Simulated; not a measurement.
# AcBr2 (CdI2 type): other levels of theory at one geometry

An exercise on one series of results from a longer session: the logs are not shown, and one member is left open.

Computed with an electronic-structure code (DFT at several levels, plane waves, PAW, unless a step's input says otherwise).

10 further runs of the same task are left out: 1 that didn't finish, 9 set aside as unsound or not needed.

### Starting point

Symmetry: P-3m1, No. 164, trigonal system. Conventional cell: a = 4.176 Å, b = 4.176 Å, c = 8.887 Å, α = 90.00°, β = 90.00°, γ = 120.00°. Around Ac (site symmetry -3m) lie 6 Br at 3.16 Å. Br (site symmetry 3m) has 3 Ac at 3.16 Å as nearest neighbours.

As a file:

```cif
data_structure
_symmetry_space_group_name_H-M 'P-3m1'
_symmetry_Int_Tables_number 164
_cell_length_a 4.1764
_cell_length_b 4.1764
_cell_length_c 8.8870
_cell_angle_alpha 90.000
_cell_angle_beta 90.000
_cell_angle_gamma 120.000
_cell_volume 134.24
loop_
_atom_site_label
_atom_site_type_symbol
_atom_site_symmetry_multiplicity
_atom_site_Wyckoff_symbol
_atom_site_fract_x
_atom_site_fract_y
_atom_site_fract_z
_atom_site_occupancy
Ac1 Ac 1 a 0.00000 0.00000 0.00000 1
Br1 Br 2 d 0.33333 0.66667 0.23068 1
```

An earlier run at PBE left this cell at 44.748 Å³/atom and 0.00 GPa (10×10×4 mesh), no gap.

Levels to run: PBE+SOC; r²SCAN; PBEsol; LDA. Hardware: 2 threads of an Arm CPU, shared host.

Set-up of the first run:

Input file input.yaml:

```yaml
crystal:
  lattice:
    - [4.1764287219, -1.0e-10, 0.0]
    - [-2.0882143608, 3.6168933703, 0.0]
    - [0.0, 0.0, 8.8869611624]
  atoms:
    - { symbol: Ac, position: [0.0, 0.0, 0.0] }
    - { symbol: Br, position: [0.3333333333, 0.6666666667, 0.2306770966] }
    - { symbol: Br, position: [0.6666666667, 0.3333333333, 0.7693229034] }
basis:
  ecutwfc: 600
  ecutrho_ratio: 5
kpoints:
  mp_grid: { grid: [10, 10, 4] }
hamiltonian:
  xc: pbe
scf:
  occupations: { method: gaussian, width: 0.05 }
output:
  forces: true
  stress: true
  eigenvalues: true
  populations: true
  hubbard: { sites: [{ species: Ac, l: f }] }
  dos: { projected: true, de: 0.02 }
  write_density: true
  write_potential: true
  elf: true
  volumetric_format: npy
magnetization:
  noncollinear: true
  spin_orbit: true
```

Run with:

```console
> dft run input.yaml --threads 2 --pin off --max-ram 3072MiB --backend cpu --events-out ev --progress --plain --runs-dir out
```

Among the steps run: PBE+SOC; r²SCAN; PBEsol; LDA.

One table of the session follows, with a row left open; its other results are not shown here.

```
  level  pressure (GPa)
    PBE             0.0
    LDA               ?
 PBEsol            -1.4
PBE+SOC            -0.1
 r²SCAN            -0.2
```

**Question.** Estimate the row for LDA.

**Answer.** pressure (GPa): -2.3. In the column «pressure (GPa)» it is the lowest.

The pressure runs from -2.3 GPa (LDA) to 0.0 GPa (PBE); a negative pressure means that level wants a smaller cell, a positive one a larger cell. Total energies of different levels have different zeros and can't be compared.

Caveats from the session: Warnings in the runs' records: xc potential rough in thin density.

Wall time of the runs with 3 atoms in the input: LDA single point, 12 s; PBEsol single point, 12 s; r2SCAN single point, 23 s; PBE single point, 48 s; PBE single point with spin-orbit coupling, 89 s. They ran on 2 threads (processor not recorded). Each time covers all that its run computed. The program was a development build.
